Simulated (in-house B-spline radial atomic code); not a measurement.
# Ds⁹⁺: excited configurations

Aim: the energies of several excited configurations of Ds⁹⁺ above a reference configuration, each from its own self-consistent run.

Program: in-house B-spline radial atomic code version 1. Level of theory: scalar-relativistic (spin-free one-electron X2C) PW91, spin-polarised, spherical fractional occupations, Fermi nucleus, basis-set limit. These are calculated values, not measurements, unless marked.

## (1) The atom as given

* element: darmstadtium (Z = 110)
* charge: +9
* electrons: 101
* configuration: [Rn] 5f14 6d1
* Hamiltonian: scalar-relativistic (X2C)
* nucleus: Fermi, rms radius 6.052 fm

The outer shells:

[Rn] 5f14 6d1
```
[Rn] core
5f [↑↓][↑↓][↑↓][↑↓][↑↓][↑↓][↑↓]
6d [↑ ][  ][  ][  ][  ]
```

Where spins are not typed, each open shell is filled with up spins first.

## (2) Reference run

Settings of the run:

```ini
Z = 110
electrons = 101.0
configuration = [Rn] 5f14 6d1
hamiltonian = x2c
method = pw91,pw91
spin_polarised = True
nucleus = fermi
rms_radius = 6.0522139476378785
mass_number = 282
atomic_mass = 282.166174
speed_of_light = 137.035999084
```

Main fields of the result record, rounded:

```text
status: converged
scf [iteration, energy, orbital gradient]:
  - [1, -44715.4061306, 2.94]
  - [2, -44742.5044803, 1.09]
  - [3, -44761.3468245, 0.248]
  - [4, -44762.0398118, 0.075]
  - [5, -44762.1035838, 0.0278]
  - [6, -44762.1109661, 0.00379]
  - [7, -44762.1110785, 0.00179]
  - [8, -44762.111146, 6.65e-05]
  - [9, -44762.111146, 2.13e-06]
  - [10, -44762.111146, 4.37e-08]
energy [hartree]: {"total": -44762.111146, "kinetic": 62666.2481394, "nuclear": -122423.501169, "coulomb": 15686.7918762, "xc": -691.649992949}
orbitals [hartree, bohr; first row names the columns]:
  - ["name", "occ", "eps", "<r>", "<r^2>", "<1/r>", "r_max"]
  - ["1s up", 1.0, -6686.0013, 0.0091078, 0.00012582, 221.33, 0.0043819]
  - ["1s down", 1.0, -6686.0014, 0.0091078, 0.00012582, 221.33, 0.0043819]
  - ["2s up", 1.0, -1351.2481, 0.041371, 0.0021094, 55.135, 0.035271]
  - ["2s down", 1.0, -1351.246, 0.041371, 0.0021094, 55.135, 0.035271]
  - ["2p up", 3.0, -1046.6842, 0.041345, 0.0021245, 32.006, 0.031407]
  - ["2p down", 3.0, -1046.6824, 0.041345, 0.0021245, 32.006, 0.031407]
  - ["3s up", 1.0, -363.64444, 0.11018, 0.014085, 18.524, 0.10279]
  - ["3s down", 1.0, -363.64368, 0.11018, 0.014085, 18.524, 0.10279]
  - ["3p up", 3.0, -281.91983, 0.11829, 0.016387, 12.543, 0.1095]
  - ["3p down", 3.0, -281.91905, 0.11829, 0.016387, 12.543, 0.1095]
  - ["3d up", 5.0, -223.65021, 0.11057, 0.014287, 10.835, 0.091286]
  - ["3d down", 5.0, -223.64877, 0.11057, 0.014287, 10.835, 0.091287]
  - ["4s up", 1.0, -105.97913, 0.23679, 0.063549, 7.633, 0.22813]
  - ["4s down", 1.0, -105.97747, 0.23679, 0.063549, 7.6329, 0.22813]
  - ["4p up", 3.0, -79.352057, 0.26225, 0.078317, 5.6285, 0.25156]
  - ["4p down", 3.0, -79.350578, 0.26225, 0.078317, 5.6285, 0.25156]
  - ["4d up", 5.0, -57.520806, 0.2733, 0.085919, 4.8861, 0.2563]
  - ["4d down", 5.0, -57.519045, 0.2733, 0.085917, 4.8861, 0.2563]
  - ["5s up", 1.0, -30.296827, 0.47045, 0.2478, 3.4286, 0.45591]
  - ["5s down", 1.0, -30.292919, 0.47045, 0.24781, 3.4286, 0.45591]
  - ["5p up", 3.0, -21.42153, 0.53779, 0.32483, 2.638, 0.51568]
  - ["5p down", 3.0, -21.418031, 0.5378, 0.32483, 2.6378, 0.5157]
  - ["4f up", 7.0, -37.982798, 0.26039, 0.078224, 4.4992, 0.21618]
  - ["4f down", 7.0, -37.981122, 0.26039, 0.078221, 4.4992, 0.21619]
  - ["5d up", 5.0, -13.631624, 0.61356, 0.4265, 2.1973, 0.57238]
  - ["5d down", 5.0, -13.627973, 0.61344, 0.42628, 2.1976, 0.57241]
  - ["6s up", 1.0, -8.9771638, 0.96219, 1.0287, 1.4919, 0.90999]
  - ["6s down", 1.0, -8.9592885, 0.96043, 1.025, 1.4956, 0.90908]
  - ["6p up", 3.0, -6.5317344, 1.1556, 1.4838, 1.1477, 1.0813]
  - ["6p down", 3.0, -6.50103, 1.1533, 1.4787, 1.1512, 1.0792]
  - ["5f up", 7.0, -6.7589126, 0.74149, 0.63787, 1.7481, 0.63924]
  - ["5f down", 7.0, -6.7511766, 0.74019, 0.63533, 1.7505, 0.63911]
  - ["6d up", 1.0, -4.3857373, 1.4515, 2.3472, 0.88582, 1.337]
sum_r [bohr^k]: {"-1": 1206.425, "1": 41.78574, "2": 31.74693}
```

It took 0.3 s on 1 thread, shared host.

## (3) Configuration [Xe] 4f13 5d10 5f14 6s2 6p6 6d1 7f1

Settings: those of step 2 with these lines changed.

```diff
@@ -2,3 +2,3 @@
 electrons = 101.0
-configuration = [Rn] 5f14 6d1
+configuration = [Xe] 4f13 5d10 5f14 6s2 6p6 6d1 7f1
 hamiltonian = x2c
```

From the record:

```text
status: converged
scf [iteration, energy, orbital gradient]:
  - [1, -44669.7265963, 2.94]
  - [2, -44701.96906, 1.28]
  - [3, -44724.1312814, 0.282]
  - [4, -44724.9741508, 0.083]
  - [5, -44725.0473288, 0.025]
  - [6, -44725.0548149, 0.00617]
  - [7, -44725.0552753, 0.00159]
  - [8, -44725.0553209, 5.98e-05]
  - [9, -44725.055321, 2.45e-06]
  - [10, -44725.055321, 8.81e-08]
energy [hartree]: {"total": -44725.055321, "kinetic": 62635.9673213, "nuclear": -122215.667173, "coulomb": 15543.4268817, "xc": -688.782351091}
orbitals [hartree, bohr; first row names the columns]:
  - ["name", "occ", "eps", "<r>"]
  - ["1s up", 1.0, -6687.9246, 0.0091078]
  - ["1s down", 1.0, -6687.9247, 0.0091078]
  - ["2s up", 1.0, -1353.2645, 0.041373]
  - ["2s down", 1.0, -1353.2601, 0.041373]
  - ["2p up", 3.0, -1048.7007, 0.041347]
  - ["2p down", 3.0, -1048.6962, 0.041347]
  - ["3s up", 1.0, -365.7833, 0.11018]
  - ["3s down", 1.0, -365.72958, 0.11017]
  - ["3p up", 3.0, -284.05444, 0.11828]
  - ["3p down", 3.0, -283.99288, 0.11827]
  - ["3d up", 5.0, -225.78292, 0.11056]
  - ["3d down", 5.0, -225.73167, 0.11054]
  - ["4s up", 1.0, -107.81065, 0.23631]
  - ["4s down", 1.0, -107.72457, 0.23633]
  - ["4p up", 3.0, -81.07811, 0.26145]
  - ["4p down", 3.0, -81.00023, 0.2615]
  - ["4d up", 5.0, -59.205199, 0.27206]
  - ["4d down", 5.0, -59.129951, 0.27214]
  - ["5s up", 1.0, -31.366672, 0.46738]
  - ["5s down", 1.0, -31.336005, 0.4676]
  - ["5p up", 3.0, -22.371386, 0.53326]
  - ["5p down", 3.0, -22.349787, 0.5335]
  - ["4f up", 7.0, -39.75456, 0.2585]
  - ["4f down", 6.0, -39.667668, 0.25862]
  - ["5d up", 5.0, -14.484431, 0.60569]
  - ["5d down", 5.0, -14.467194, 0.60588]
  - ["5f up", 7.0, -7.5013932, 0.71957]
  - ["5f down", 7.0, -7.4827799, 0.71899]
  - ["6s up", 1.0, -9.5486343, 0.94733]
  - ["6s down", 1.0, -9.5217669, 0.94574]
  - ["6p up", 3.0, -7.0124443, 1.1301]
  - ["6p down", 3.0, -6.9725437, 1.1282]
  - ["6d up", 1.0, -4.7615303, 1.3987]
  - ["7f up", 1.0, -1.8428532, 3.3834]
sum_r [bohr^k]: {"-1": 1204.546, "1": 44.22119, "2": 43.12896}
energy_minus_base [hartree]: 37.0558251
```

It took 0.21 s on 1 thread, shared host.

energy_minus_base is the energy less that of the reference run.

## (4) [Rn] 5f13 6d1 7p1

Settings: those of step 3 with these lines changed.

```diff
@@ -2,3 +2,3 @@
 electrons = 101.0
-configuration = [Xe] 4f13 5d10 5f14 6s2 6p6 6d1 7f1
+configuration = [Rn] 5f13 6d1 7p1
 hamiltonian = x2c
```

From the record:

```text
status: converged
scf [iteration, energy, orbital gradient]:
  - [1, -44710.4904598, 2.95]
  - [2, -44740.4677812, 1.07]
  - [3, -44757.5664814, 0.256]
  - [4, -44758.2838298, 0.0736]
  - [5, -44758.347211, 0.0266]
  - [6, -44758.3547723, 0.00527]
  - [7, -44758.3551075, 0.00155]
  - [8, -44758.3551599, 5.48e-05]
  - [9, -44758.3551599, 1.46e-06]
  - [10, -44758.3551599, 2.41e-08]
energy [hartree]: {"total": -44758.35516, "kinetic": 62664.5281674, "nuclear": -122365.881279, "coulomb": 15633.6582659, "xc": -690.660313817}
orbitals [hartree, bohr; first row names the columns]:
  - ["name", "occ", "eps", "<r>"]
  - ["1s up", 1.0, -6686.5348, 0.0091078]
  - ["1s down", 1.0, -6686.5338, 0.0091078]
  - ["2s up", 1.0, -1351.8102, 0.041372]
  - ["2s down", 1.0, -1351.807, 0.041372]
  - ["2p up", 3.0, -1047.2464, 0.041345]
  - ["2p down", 3.0, -1047.2431, 0.041345]
  - ["3s up", 1.0, -364.23811, 0.11018]
  - ["3s down", 1.0, -364.22718, 0.11018]
  - ["3p up", 3.0, -282.51384, 0.1183]
  - ["3p down", 3.0, -282.5019, 0.11829]
  - ["3d up", 5.0, -224.24368, 0.11057]
  - ["3d down", 5.0, -224.2329, 0.11057]
  - ["4s up", 1.0, -106.55778, 0.23677]
  - ["4s down", 1.0, -106.54891, 0.23678]
  - ["4p up", 3.0, -79.92667, 0.26223]
  - ["4p down", 3.0, -79.9191, 0.26223]
  - ["4d up", 5.0, -58.094738, 0.27327]
  - ["4d down", 5.0, -58.086155, 0.27326]
  - ["5s up", 1.0, -30.854245, 0.47013]
  - ["5s down", 1.0, -30.823574, 0.47003]
  - ["5p up", 3.0, -21.964103, 0.53696]
  - ["5p down", 3.0, -21.928796, 0.53685]
  - ["4f up", 7.0, -38.562988, 0.26033]
  - ["4f down", 7.0, -38.551167, 0.26031]
  - ["5d up", 5.0, -14.151016, 0.61124]
  - ["5d down", 5.0, -14.113207, 0.61105]
  - ["6s up", 1.0, -9.3617729, 0.95232]
  - ["6s down", 1.0, -9.3159761, 0.95119]
  - ["6p up", 3.0, -6.8462495, 1.138]
  - ["6p down", 3.0, -6.7918618, 1.1357]
  - ["5f up", 7.0, -7.2332489, 0.73111]
  - ["5f down", 6.0, -7.1919605, 0.73027]
  - ["6d up", 1.0, -4.6223003, 1.4185]
  - ["7p up", 1.0, -3.2866733, 2.1699]
sum_r [bohr^k]: {"-1": 1205.903, "1": 42.89417, "2": 35.60843}
energy_minus_base [hartree]: 3.75598608
```

It took 0.21 s on 1 thread, shared host.

## (5) [Xe] 4f14 5d10 5f14 6s2 6p5 6d1 6f1

Settings: those of step 4 with these lines changed.

```diff
@@ -2,3 +2,3 @@
 electrons = 101.0
-configuration = [Rn] 5f13 6d1 7p1
+configuration = [Xe] 4f14 5d10 5f14 6s2 6p5 6d1 6f1
 hamiltonian = x2c
```

From the record:

```text
status: converged
scf [iteration, energy, orbital gradient]:
  - [1, -44711.5344826, 2.95]
  - [2, -44739.3050919, 1.08]
  - [3, -44757.5444989, 0.245]
  - [4, -44758.2221831, 0.0741]
  - [5, -44758.2844051, 0.0266]
  - [6, -44758.291568, 0.00392]
  - [7, -44758.2917062, 0.00169]
  - [8, -44758.291766, 6.06e-05]
  - [9, -44758.291766, 2.26e-06]
  - [10, -44758.291766, 4.05e-08]
energy [hartree]: {"total": -44758.291766, "kinetic": 62661.154593, "nuclear": -122389.355762, "coulomb": 15661.1183517, "xc": -691.208948552}
orbitals [hartree, bohr; first row names the columns]:
  - ["name", "occ", "eps", "<r>"]
  - ["1s up", 1.0, -6686.3104, 0.0091077]
  - ["1s down", 1.0, -6686.3068, 0.0091077]
  - ["2s up", 1.0, -1351.5319, 0.041371]
  - ["2s down", 1.0, -1351.5277, 0.041371]
  - ["2p up", 3.0, -1046.9688, 0.041344]
  - ["2p down", 3.0, -1046.9639, 0.041344]
  - ["3s up", 1.0, -363.90967, 0.11018]
  - ["3s down", 1.0, -363.90563, 0.11018]
  - ["3p up", 3.0, -282.18475, 0.11829]
  - ["3p down", 3.0, -282.18049, 0.11829]
  - ["3d up", 5.0, -223.91473, 0.11056]
  - ["3d down", 5.0, -223.91012, 0.11056]
  - ["4s up", 1.0, -106.24154, 0.23679]
  - ["4s down", 1.0, -106.23609, 0.23679]
  - ["4p up", 3.0, -79.614187, 0.26225]
  - ["4p down", 3.0, -79.608949, 0.26225]
  - ["4d up", 5.0, -57.782582, 0.2733]
  - ["4d down", 5.0, -57.776754, 0.27329]
  - ["5s up", 1.0, -30.556079, 0.47042]
  - ["5s down", 1.0, -30.543132, 0.47044]
  - ["5p up", 3.0, -21.679803, 0.53774]
  - ["5p down", 3.0, -21.667743, 0.5377]
  - ["4f up", 7.0, -38.243541, 0.26039]
  - ["4f down", 7.0, -38.237545, 0.26038]
  - ["5d up", 5.0, -13.888335, 0.61333]
  - ["5d down", 5.0, -13.874359, 0.61286]
  - ["5f up", 7.0, -7.0088021, 0.73923]
  - ["5f down", 7.0, -6.9825255, 0.73599]
  - ["6s up", 1.0, -9.2130466, 0.95899]
  - ["6s down", 1.0, -9.1576455, 0.95524]
  - ["6p up", 3.0, -6.7429727, 1.1479]
  - ["6p down", 2.0, -6.6601697, 1.1432]
  - ["6d up", 1.0, -4.5581242, 1.4312]
  - ["6f up", 1.0, -2.8179278, 1.9673]
sum_r [bohr^k]: {"-1": 1206.116, "1": 42.47743, "2": 34.30036}
energy_minus_base [hartree]: 3.81938002
```

It took 0.26 s on 1 thread, shared host.

Radial density 4πr²n(r) and radial functions P(r) = rR(r):

| r (bohr) | 4πr²n | 6p down | 6d up | 6f up |
| --- | --- | --- | --- | --- |
| 0.00137 | 130.4 | 0.0151 | 0.0001 | 0.0000 |
| 0.00214 | 166.7 | 0.0267 | 0.0003 | 0.0000 |
| 0.00336 | 193.1 | 0.0474 | 0.0009 | 0.0000 |
| 0.00526 | 193.5 | 0.0826 | 0.0026 | 0.0000 |
| 0.00823 | 165.0 | 0.1372 | 0.0077 | 0.0001 |
| 0.0129 | 144.8 | 0.2073 | 0.0221 | 0.0005 |
| 0.0202 | 186.3 | 0.2573 | 0.0581 | 0.0024 |
| 0.0316 | 230.4 | 0.1988 | 0.1327 | 0.0100 |
| 0.0495 | 184.3 | -0.0528 | 0.2376 | 0.0364 |
| 0.0776 | 212.4 | -0.3249 | 0.2592 | 0.1074 |
| 0.121 | 190.6 | -0.1013 | 0.0045 | 0.2257 |
| 0.190 | 166.2 | 0.4384 | -0.3531 | 0.2700 |
| 0.298 | 120.3 | -0.0368 | -0.0631 | 0.0120 |
| 0.467 | 70.73 | -0.6299 | 0.5297 | -0.3856 |
| 0.731 | 48.17 | 0.4795 | -0.0074 | -0.2811 |
| 1.14 | 16.57 | 1.1333 | -0.9274 | 0.3836 |
| 1.79 | 2.631 | 0.4498 | -0.7507 | 0.8365 |
| 2.81 | 0.2553 | 0.0379 | -0.1530 | 0.4731 |
| 4.40 | 0.004110 | 0.0004 | -0.0052 | 0.0639 |
| 6.89 | 7.371e-07 | 0.0000 | 0.0000 | 0.0009 |

On the record's full grid the radial density has clear maxima near r = 0.0042, 0.032, 0.097, 0.24 bohr.

## (6) Run with [Rn] 5f14 7s1

Settings: those of step 5 with these lines changed.

```diff
@@ -2,3 +2,3 @@
 electrons = 101.0
-configuration = [Xe] 4f14 5d10 5f14 6s2 6p5 6d1 6f1
+configuration = [Rn] 5f14 7s1
 hamiltonian = x2c
```

From the record:

```text
status: converged
scf [iteration, energy, orbital gradient]:
  - [1, -44714.8622689, 2.94]
  - [2, -44742.7937829, 1.08]
  - [3, -44760.8895129, 0.252]
  - [4, -44761.5771553, 0.0744]
  - [5, -44761.6408291, 0.0268]
  - [6, -44761.6480647, 0.00412]
  - [7, -44761.648225, 0.00177]
  - [8, -44761.6482934, 6.38e-05]
  - [9, -44761.6482935, 1.15e-06]
  - [10, -44761.6482935, 2.27e-08]
energy [hartree]: {"total": -44761.6482935, "kinetic": 62668.0588798, "nuclear": -122412.682275, "coulomb": 15674.400938, "xc": -691.425836172}
orbitals [hartree, bohr; first row names the columns]:
  - ["name", "occ", "eps", "<r>"]
  - ["1s up", 1.0, -6686.1214, 0.0091078]
  - ["1s down", 1.0, -6686.1186, 0.0091078]
  - ["2s up", 1.0, -1351.3793, 0.041371]
  - ["2s down", 1.0, -1351.3781, 0.041371]
  - ["2p up", 3.0, -1046.816, 0.041345]
  - ["2p down", 3.0, -1046.8152, 0.041345]
  - ["3s up", 1.0, -363.77301, 0.11018]
  - ["3s down", 1.0, -363.77218, 0.11018]
  - ["3p up", 3.0, -282.04815, 0.11829]
  - ["3p down", 3.0, -282.0474, 0.11829]
  - ["3d up", 5.0, -223.77928, 0.11057]
  - ["3d down", 5.0, -223.77852, 0.11057]
  - ["4s up", 1.0, -106.10453, 0.23679]
  - ["4s down", 1.0, -106.10339, 0.23679]
  - ["4p up", 3.0, -79.477266, 0.26225]
  - ["4p down", 3.0, -79.476015, 0.26225]
  - ["4d up", 5.0, -57.645974, 0.2733]
  - ["4d down", 5.0, -57.644602, 0.2733]
  - ["5s up", 1.0, -30.417521, 0.47043]
  - ["5s down", 1.0, -30.415791, 0.47043]
  - ["5p up", 3.0, -21.54163, 0.53778]
  - ["5p down", 3.0, -21.539743, 0.53775]
  - ["4f up", 7.0, -38.107828, 0.26038]
  - ["4f down", 7.0, -38.106546, 0.26038]
  - ["5d up", 5.0, -13.751419, 0.61343]
  - ["5d down", 5.0, -13.748767, 0.61336]
  - ["6s up", 1.0, -9.0826146, 0.96013]
  - ["6s down", 1.0, -9.0749816, 0.95914]
  - ["6p up", 3.0, -6.6217999, 1.1522]
  - ["6p down", 3.0, -6.6063355, 1.149]
  - ["5f up", 7.0, -6.8744258, 0.74004]
  - ["5f down", 7.0, -6.8699647, 0.73938]
  - ["7s up", 1.0, -3.9930272, 1.8676]
sum_r [bohr^k]: {"-1": 1206.336, "1": 42.15811, "2": 33.14849}
energy_minus_base [hartree]: 0.462852583
```

Run time: 0.2 s. Hardware: 1 thread, shared host.

## (7) [Rn] 5f13 6d2

Settings: those of step 6 with these lines changed.

```diff
@@ -2,3 +2,3 @@
 electrons = 101.0
-configuration = [Rn] 5f14 7s1
+configuration = [Rn] 5f13 6d2
 hamiltonian = x2c
```

From the record:

```text
status: converged
scf [iteration, energy, orbital gradient]:
  - [1, -44712.1414072, 2.94]
  - [2, -44740.9600782, 1.09]
  - [3, -44758.8817518, 0.249]
  - [4, -44759.6055334, 0.0741]
  - [5, -44759.6687719, 0.0279]
  - [6, -44759.6764662, 0.00488]
  - [7, -44759.6767229, 0.00168]
  - [8, -44759.676784, 5.52e-05]
  - [9, -44759.6767841, 3.12e-06]
  - [10, -44759.6767841, 6.13e-08]
energy [hartree]: {"total": -44759.6767841, "kinetic": 62665.2012343, "nuclear": -122386.984677, "coulomb": 15653.1153509, "xc": -691.008692321}
orbitals [hartree, bohr; first row names the columns]:
  - ["name", "occ", "eps", "<r>"]
  - ["1s up", 1.0, -6686.3388, 0.0091078]
  - ["1s down", 1.0, -6686.339, 0.0091078]
  - ["2s up", 1.0, -1351.6062, 0.041372]
  - ["2s down", 1.0, -1351.6016, 0.041372]
  - ["2p up", 3.0, -1047.0423, 0.041345]
  - ["2p down", 3.0, -1047.0379, 0.041345]
  - ["3s up", 1.0, -364.03724, 0.11018]
  - ["3s down", 1.0, -364.02614, 0.11018]
  - ["3p up", 3.0, -282.31331, 0.1183]
  - ["3p down", 3.0, -282.30122, 0.11829]
  - ["3d up", 5.0, -224.04241, 0.11057]
  - ["3d down", 5.0, -224.03077, 0.11057]
  - ["4s up", 1.0, -106.36045, 0.23678]
  - ["4s down", 1.0, -106.35079, 0.23678]
  - ["4p up", 3.0, -79.729732, 0.26224]
  - ["4p down", 3.0, -79.721581, 0.26223]
  - ["4d up", 5.0, -57.897947, 0.27328]
  - ["4d down", 5.0, -57.888555, 0.27326]
  - ["5s up", 1.0, -30.662668, 0.47016]
  - ["5s down", 1.0, -30.62977, 0.47006]
  - ["5p up", 3.0, -21.773791, 0.537]
  - ["5p down", 3.0, -21.736551, 0.53691]
  - ["4f up", 7.0, -38.366271, 0.26034]
  - ["4f down", 7.0, -38.353675, 0.26032]
  - ["5d up", 5.0, -13.961893, 0.61143]
  - ["5d down", 5.0, -13.922481, 0.6112]
  - ["6s up", 1.0, -9.1906148, 0.95511]
  - ["6s down", 1.0, -9.134399, 0.95279]
  - ["6p up", 3.0, -6.6968133, 1.1437]
  - ["6p down", 3.0, -6.623507, 1.141]
  - ["5f up", 7.0, -7.0495605, 0.73292]
  - ["5f down", 6.0, -7.0044657, 0.73133]
  - ["6d up", 2.0, -4.5004387, 1.429]
sum_r [bohr^k]: {"-1": 1206.095, "1": 42.22272, "2": 32.84917}
energy_minus_base [hartree]: 2.43436196
```

Run time: 0.22 s. Hardware: 1 thread, shared host.

## (8) Energies above the reference

| net move | configuration | 2|M_S|+1 | energy above the reference (eV) | largest <r> (bohr) |
| --- | --- | --- | --- | --- |
| 6d → 7s | [Rn] 5f14 7s1 | 2 | 12.595 | 1.87 |
| 5f → 6d | [Rn] 5f13 6d2 | 4 | 66.242 | 1.43 |
| 5f → 7p | [Rn] 5f13 6d1 7p1 | 4 | 102.21 | 2.17 |
| 6p → 6f | [Xe] 4f14 5d10 5f14 6s2 6p5 6d1 6f1 | 4 | 103.93 | 1.97 |
| 4f → 7f | [Xe] 4f13 5d10 5f14 6s2 6p6 6d1 7f1 | 4 | 1008.34 | 3.38 |

At the bottom stands 6d → 7s (12.595 eV), at the top 4f → 7f (1008.34 eV). 1 of them lies more than 60 % above minus the reference's highest level (119.34 eV), in the range where a state can decay by emitting an electron. The reference has 2|M_S|+1 = 2; 4 of the configurations differ from it in spin. These are spherical averages at the typed spins, not spectroscopic levels.
